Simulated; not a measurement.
C₃H₇BGe, SMILES [BH]1C=C[CH2][GeH2]1, a geometry optimisation

Run with the Python package of the program (0.2.0).

Script `run_opt.py`:
```python
import logging
import sys
import warnings

import dft as az
import numpy as np
import pandas as pd

logging.basicConfig(stream=sys.stdout, format="%(levelname)s %(message)s")
logger = logging.getLogger("run")
logger.setLevel(logging.INFO)

warnings.simplefilter("ignore", az.DeckWarning)

geometry_ang = [
    ("B", (-1.0614, 0.4804, 0.9052)),
    ("C", (0.3193, 0.2978, 1.4388)),
    ("C", (1.182, -0.1701, 0.5447)),
    ("C", (0.8604, -0.4364, -0.8663)),
    ("Ge", (-1.0998, -0.0039, -1.0334)),
    ("H", (-2.0299, 0.9492, 1.51)),
    ("H", (0.6172, 0.5138, 2.4736)),
    ("H", (2.2786, -0.3388, 0.8564)),
    ("H", (1.3821, 0.1958, -1.5201)),
    ("H", (0.9374, -1.5197, -1.0757)),
    ("H", (-1.9897, -1.2452, -1.2625)),
    ("H", (-1.3193, 1.2221, -1.9367)),
]
geometry = az.Crystal.molecule()
for symbol, xyz in geometry_ang:
    geometry = geometry.atom(symbol, xyz)

setup = geometry.calculation().basis(gaussian="def2-SVP").functional("hf")
symbols = [site.symbol for site in geometry.cartesian_sites]
start = np.array([site.position_ang for site in geometry.cartesian_sites], dtype=float)
def progress(event):
    if event["event"] == "relax_step":
        row = event["data"]
        logger.info(f"step {row['step']:3d}  E = {row['lagrangian_ev']:.6f} eV  largest force component {row['allowed_force_max_ev_ang']:.4f} eV/A")


report = setup.relax(force_tolerance=0.01).session().plan().execute(on_event=progress).report
end = np.array(report["positions_ang"])

logger.info(f"E = {report['free_energy_ev']:.6f} eV = {report['free_energy_ev'] / 27.211386246:.7f} Ha")
print("converged:", report["converged"], " doubts:", report["published_state_doubts"] or "none")

logger.info("final positions (A) and the move of each atom")
for symbol, xyz, old in zip(symbols, end, start):
    logger.info(f"{symbol:2s} {xyz[0]:10.5f} {xyz[1]:10.5f} {xyz[2]:10.5f}   {np.linalg.norm(xyz - old):7.4f}")

charges = report["charge_distribution"]
table = pd.DataFrame({"atom": symbols, "mulliken": charges["mulliken_charges_e"], "lowdin": charges["lowdin_charges_e"]})
print(table.round(3).to_string())
print("dipole (e A):", np.round(charges["dipole_moment_e_ang"], 4) + 0.0)
```

Running `python run_opt.py` prints:
```text
INFO step   1  E = -60335.962066 eV  largest force component 3.4933 eV/A
INFO step   2  E = -60336.446304 eV  largest force component 1.0375 eV/A
INFO step   3  E = -60336.494231 eV  largest force component 0.6364 eV/A
INFO step   4  E = -60336.522309 eV  largest force component 0.2902 eV/A
INFO step   5  E = -60336.524460 eV  largest force component 0.0638 eV/A
INFO step   6  E = -60336.524608 eV  largest force component 0.0062 eV/A
INFO E = -60336.524608 eV = -2217.3263818 Ha
converged: True  doubts: none
INFO final positions (A) and the move of each atom
INFO B    -1.14612    0.56365    0.99974    0.1518
INFO C     0.31095    0.31451    1.46619    0.0332
INFO C     1.18687   -0.15873    0.55720    0.0176
INFO C     0.81737   -0.45294   -0.87503    0.0469
INFO Ge   -1.11765    0.01031   -1.01176    0.0314
INFO H    -2.01941    0.98046    1.70549    0.1983
INFO H     0.66515    0.49772    2.47597    0.0506
INFO H     2.21906   -0.34590    0.84828    0.0605
INFO H     1.44718    0.13335   -1.54965    0.0949
INFO H     1.02403   -1.50184   -1.10444    0.0930
INFO H    -1.95621   -1.21119   -1.42354    0.1680
INFO H    -1.35431    1.11558   -2.05445    0.1626
   atom  mulliken  lowdin
0     B     0.123  -0.119
1     C    -0.220  -0.060
2     C    -0.007   0.075
3     C    -0.307  -0.056
4    Ge     0.483   0.271
5     H    -0.056  -0.034
6     H     0.043   0.016
7     H     0.053   0.010
8     H     0.073   0.018
9     H     0.073   0.018
10    H    -0.128  -0.069
11    H    -0.128  -0.069
dipole (e A): [ 0.2824 -0.0696  0.0125]
```

Reading the output:
- Total energies depend on the basis set; only differences at equal settings carry meaning.
- The end point is the stationary point reached from this start; no frequency run checks that it is a minimum, and the basis set is modest.
- The Löwdin charges here are taken after orthogonalising the functions within each atom; they differ from plain Löwdin charges, and their signs can be unphysical.
- Finished in 34 s on 1 thread of Arm Neoverse V1 (shared host), peak memory 0.41 GiB.

(Lines on the test bed's own set-up are left out of the output.)
